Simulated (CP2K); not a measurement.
# revPBE-D3(BJ)/TZV2P-MOLOPT-PBE-GTH (core potential) run of CH5BN2 (SMILES NC1BN1)

Aim: the energy change on altering one bond length of CH5BN2 at revPBE-D3(BJ)/TZV2P-MOLOPT-PBE-GTH (core potential), from 2 runs. 

The results are computed with CP2K 2026.2.

### 1 The molecule

CH5BN2 has 9 atoms, charge 0, and is taken as a singlet. SMILES: `NC1BN1`. The shape is that of a PBE0-D4/def2-TZVP optimisation. This is one conformer, not always the lowest.

Bond lengths: N1–C2 1.431 Å, C2–B3 1.561 Å, C2–N4 1.467 Å, B3–N4 1.341 Å, N1–H5 1.010 Å, N1–H6 1.010 Å, C2–H7 1.092 Å, B3–H8 1.184 Å, N4–H9 1.004 Å. Some angles: N1–C2–B3 121.1°, N1–C2–N4 117.3°, B3–C2–N4 52.5°, C2–B3–N4 60.2°, C2–N4–B3 67.4°, N1–C2–H7 115.1°, B3–C2–H7 121.0°, N4–C2–H7 113.6°, C2–N1–H5 112.4°, C2–N1–H6 112.7°.

### 2 The energy at revPBE-D3(BJ)/TZV2P-MOLOPT-PBE-GTH (core potential)

molecule.inp

```
&GLOBAL
    PROJECT molecule
    RUN_TYPE ENERGY
    PRINT_LEVEL MEDIUM
&END GLOBAL

&FORCE_EVAL
    METHOD Quickstep
    &DFT
        BASIS_SET_FILE_NAME BASIS_MOLOPT_UZH
        POTENTIAL_FILE_NAME POTENTIAL_UZH
        &QS
            METHOD GPW
            EPS_DEFAULT 1.0E-10
        &END QS
        &MGRID
            CUTOFF 400
            REL_CUTOFF 50
            NGRIDS 4
        &END MGRID
        &POISSON
            PERIODIC NONE
            POISSON_SOLVER MULTIPOLE
        &END POISSON
        &SCF
            SCF_GUESS ATOMIC
            EPS_SCF 1.0E-06
            MAX_SCF 50
            &OT
                MINIMIZER CG
                PRECONDITIONER FULL_ALL
            &END OT
            &OUTER_SCF
                EPS_SCF 1.0E-06
                MAX_SCF 10
            &END OUTER_SCF
        &END SCF
        &XC
            &XC_FUNCTIONAL
                &PBE
                    PARAMETRIZATION REVPBE
                &END PBE
            &END XC_FUNCTIONAL
            &VDW_POTENTIAL
                POTENTIAL_TYPE PAIR_POTENTIAL
                &PAIR_POTENTIAL
                    TYPE DFTD3(BJ)
                    PARAMETER_FILE_NAME dftd3.dat
                    REFERENCE_FUNCTIONAL revPBE
                    R_CUTOFF 15
                &END PAIR_POTENTIAL
            &END VDW_POTENTIAL
        &END XC
        &PRINT
            &MOMENTS
                PERIODIC F
                REFERENCE COM
                MAX_MOMENT 1
            &END MOMENTS
            &MO_CUBES
                NLUMO 5
                NHOMO -1
                WRITE_CUBE F
            &END MO_CUBES
            &HIRSHFELD OFF
            &END HIRSHFELD
        &END PRINT
    &END DFT
    &SUBSYS
        &CELL
            ABC 9.8 10.9 10.5
            PERIODIC NONE
        &END CELL
        &COORD
            N      0.142900     1.194400    -0.640600
            C     -0.364200    -0.077200    -0.222300
            B      0.591200    -1.194100     0.303200
            N     -0.130500    -0.469900     1.171500
            H      0.784000     1.117400    -1.417000
            H     -0.589900     1.842600    -0.892400
            H     -1.366400    -0.317200    -0.582700
            H      1.414200    -2.039000     0.194700
            H     -0.392800    -0.103200     2.068300
        &END COORD
        &TOPOLOGY
            &CENTER_COORDINATES
            &END CENTER_COORDINATES
        &END TOPOLOGY
        &KIND N
            BASIS_SET TZV2P-MOLOPT-PBE-GTH-q5
            POTENTIAL GTH-PBE-q5
        &END KIND
        &KIND C
            BASIS_SET TZV2P-MOLOPT-PBE-GTH-q4
            POTENTIAL GTH-PBE-q4
        &END KIND
        &KIND B
            BASIS_SET TZV2P-MOLOPT-PBE-GTH-q3
            POTENTIAL GTH-PBE-q3
        &END KIND
        &KIND H
            BASIS_SET TZV2P-MOLOPT-PBE-GTH-q1
            POTENTIAL GTH-PBE-q1
        &END KIND
    &END SUBSYS
&END FORCE_EVAL
```

Started as:

```console
$ OMP_NUM_THREADS=1 cp2k.psmp -i molecule.inp -o molecule.out
```

Standard output:

```text
CP2K| version string:                                       CP2K version 2026.2
[...]
 GLOBAL| Method name                                                        CP2K
[...]
 GLOBAL| Run type                                                         ENERGY
[...]
 DFT| Spin restricted Kohn-Sham (RKS) calculation                            RKS
 DFT| Multiplicity                                                             1
[...]
 DFT| Charge                                                                   0
[...]
 FUNCTIONAL| PBE:
[...]
 QS| Method:                                                                 GPW
[...]
 QS| Density cutoff [a.u.]:                                                200.0
[...]
 QS| Relative density cutoff [a.u.]:                                        25.0
[...]
                             - Atoms:                                          9
[...]
                             - Spherical basis functions:                    186
[...]
 Number of electrons:                                                         22
[...]
     1 OT CG       0.15E+00    3.8     0.13364796       -28.4628164422 -2.85E+01
[...]
    21 OT CG       0.12E+00    4.0     0.00000097       -31.4003347214 -4.31E-10
  *** SCF run converged in    21 steps ***
[...]
  Overlap energy of the core charge distribution:               0.00000609324342
  Self energy of the core charge distribution:                -76.11265775444464
  Core Hamiltonian energy:                                     23.58803746156953
  Hartree energy:                                              30.90906904099900
  Exchange-correlation energy:                                 -9.77125032336560
  Dispersion energy:                                           -0.01353923941705
  Total energy:                                               -31.40033472141534
[...]
                     Mulliken Population Analysis
 #  Atom  Element  Kind  Atomic population                           Net charge
       1     N        1          5.170350                             -0.170350
       2     C        2          3.500849                              0.499151
       3     B        3          2.622040                              0.377960
       4     N        1          5.488987                             -0.488987
       5     H        4          1.024535                             -0.024535
       6     H        4          1.057773                             -0.057773
       7     H        4          1.070899                             -0.070899
       8     H        4          1.011886                             -0.011886
       9     H        4          1.052682                             -0.052682
 # Total charge                             22.000000                 -0.000000
[...]
  Dipole moment [Debye]
    X= -0.9516446E+00 Y=  0.4838227E+00 Z= -0.9166293E-01  Total=      1.0715008
[...]
 WARNING : did not converge in ot_eigensolver
 number of iterations          299  exceeded maximum
 current gradient / target gradient   6.3293431703835632E-004  /    1.0000000000000001E-005
[...]
 HOMO - LUMO gap [eV] :    4.768249
 ENERGY| Total FORCE_EVAL ( QS ) energy [hartree]            -31.400334721415337
[...]
```

It took 2.4 min on 1 thread of Intel Xeon at 2.50GHz (Skylake/Cascade Lake), shared host; peak memory 0.9 GiB.

### 3 The distorted shape

calc.inp

```
&FORCE_EVAL
 METHOD QUICKSTEP
 &DFT
  BASIS_SET_FILE_NAME BASIS_MOLOPT_UZH
  POTENTIAL_FILE_NAME POTENTIAL_UZH
  &QS
   METHOD GPW
   EPS_DEFAULT 1.0E-10
  &END QS
  # real-space grids
  &MGRID
   CUTOFF 400
   REL_CUTOFF 50
   NGRIDS 4
  &END MGRID
  &POISSON
   PERIODIC NONE
   POISSON_SOLVER MULTIPOLE
  &END POISSON
  &SCF
   SCF_GUESS ATOMIC
   EPS_SCF 1.0E-06
   MAX_SCF 80
   ADDED_MOS 3
   &DIAGONALIZATION
    ALGORITHM STANDARD
   &END DIAGONALIZATION
   &MIXING
    METHOD BROYDEN_MIXING
    ALPHA 0.4
    NBUFFER 4
   &END MIXING
  &END SCF
  # functional
  &XC
   &XC_FUNCTIONAL
    &PBE
     PARAMETRIZATION REVPBE
    &END PBE
   &END XC_FUNCTIONAL
   &VDW_POTENTIAL
    POTENTIAL_TYPE PAIR_POTENTIAL
    &PAIR_POTENTIAL
     TYPE DFTD3(BJ)
     PARAMETER_FILE_NAME dftd3.dat
     REFERENCE_FUNCTIONAL revPBE
     R_CUTOFF 15
    &END PAIR_POTENTIAL
   &END VDW_POTENTIAL
  &END XC
  # extra output
  &PRINT
   &MOMENTS
    PERIODIC F
    REFERENCE COM
    MAX_MOMENT 1
   &END MOMENTS
   &MO ON
    ENERGIES T
    OCCUPATION_NUMBERS T
    NDIGITS 6
    &EACH
     QS_SCF 0
    &END EACH
    ADD_LAST NUMERIC
   &END MO
   &HIRSHFELD OFF
   &END HIRSHFELD
  &END PRINT
 &END DFT
 # structure
 &SUBSYS
  # box in angstrom
  &CELL
   ABC 9.8 11.1 10.5
   PERIODIC NONE
  &END CELL
  &COORD
   N      5.019000     6.745369     4.283750
   C      4.511900     5.473769     4.702050
   B      5.467300     4.356869     5.227550
   N      4.745600     5.081069     6.095850
   H      5.660100     6.668369     3.507350
   H      4.066358     7.588031     3.956409
   H      3.509700     5.233769     4.341650
   H      6.290300     3.511969     5.119050
   H      4.483300     5.447769     6.992650
  &END COORD
  &KIND N
   BASIS_SET TZV2P-MOLOPT-PBE-GTH-q5
   POTENTIAL GTH-PBE-q5
  &END KIND
  &KIND C
   BASIS_SET TZV2P-MOLOPT-PBE-GTH-q4
   POTENTIAL GTH-PBE-q4
  &END KIND
  &KIND B
   BASIS_SET TZV2P-MOLOPT-PBE-GTH-q3
   POTENTIAL GTH-PBE-q3
  &END KIND
  &KIND H
   BASIS_SET TZV2P-MOLOPT-PBE-GTH-q1
   POTENTIAL GTH-PBE-q1
  &END KIND
 &END SUBSYS
&END FORCE_EVAL
&GLOBAL
 PROJECT calc
 RUN_TYPE ENERGY
 PRINT_LEVEL MEDIUM
&END GLOBAL
```

Started as:

```console
$ OMP_NUM_THREADS=1 cp2k.psmp calc.inp > calc.out
```

Standard output, shortened:

```text
CP2K| version string:                                       CP2K version 2026.2
[...]
 GLOBAL| Method name                                                        CP2K
[...]
 GLOBAL| Run type                                                         ENERGY
[...]
 DFT| Spin restricted Kohn-Sham (RKS) calculation                            RKS
 DFT| Multiplicity                                                             1
[...]
 DFT| Charge                                                                   0
[...]
 FUNCTIONAL| PBE:
[...]
 QS| Method:                                                                 GPW
[...]
 QS| Density cutoff [a.u.]:                                                200.0
[...]
 QS| Relative density cutoff [a.u.]:                                        25.0
[...]
                             - Atoms:                                          9
[...]
                             - Spherical basis functions:                    186
[...]
 Number of electrons:                                                         22
[...]
     1 NoMix/Diag. 0.40E+00    3.6     1.08598269       -31.0205969112 -3.10E+01
[...]
    25 Broy./Diag. 0.40E+00    5.0     0.00000045       -31.3630443734  2.89E-07
  *** SCF run converged in    25 steps ***
[...]
  Overlap energy of the core charge distribution:               0.00000598963620
  Self energy of the core charge distribution:                -76.11265775444464
  Core Hamiltonian energy:                                     23.30393281924440
  Hartree energy:                                              31.13092941435474
  Exchange-correlation energy:                                 -9.67168755857022
  Dispersion energy:                                           -0.01356728357727
  Total energy:                                               -31.36304437335678
[...]
                     Mulliken Population Analysis
 #  Atom  Element  Kind  Atomic population                           Net charge
       1     N        1          5.385964                             -0.385964
       2     C        2          3.460882                              0.539118
       3     B        3          2.625170                              0.374830
[...]
  Dipole moment [Debye]
    X= -0.9359500E+00 Y=  0.3148437E+00 Z=  0.8209537E-02  Total=      0.9875203
 ENERGY| Total FORCE_EVAL ( QS ) energy [hartree]            -31.363044373356779
[...]
```

Run time: 2.1 min. Hardware: 1 thread of Intel Xeon at 2.50GHz (Skylake/Cascade Lake), shared host; peak memory 1.3 GiB.

### 4 What came out

Level: revPBE-D3(BJ)/TZV2P-MOLOPT-PBE-GTH (core potential).

| quantity | value |
| --- | --- |
| first shape: total energy | -31.40033 Eh |
| first shape: dipole moment | 1.07 D |
| first shape: HOMO energy | -5.40 eV |
| first shape: LUMO energy | -0.64 eV |
| first shape: HOMO–LUMO gap | 4.77 eV |
| first shape: dispersion energy | -35.55 kJ/mol |
| distorted shape: total energy | -31.36304 Eh |
| distorted shape: dipole moment | 0.99 D |
| distorted shape: HOMO energy | -5.35 eV |
| distorted shape: LUMO energy | -0.92 eV |
| distorted shape: HOMO–LUMO gap | 4.43 eV |
| distorted shape: dispersion energy | -35.62 kJ/mol |
| energy change with the N1–H6 bond stretched from 1.010 to 1.313 Å | 1.015 eV |

**Reading.** With the N1–H6 bond stretched from 1.010 to 1.313 Å the energy rises by 1.01 eV (98 kJ/mol). The first shape isn't relaxed at this level, so the change isn't measured from a minimum.
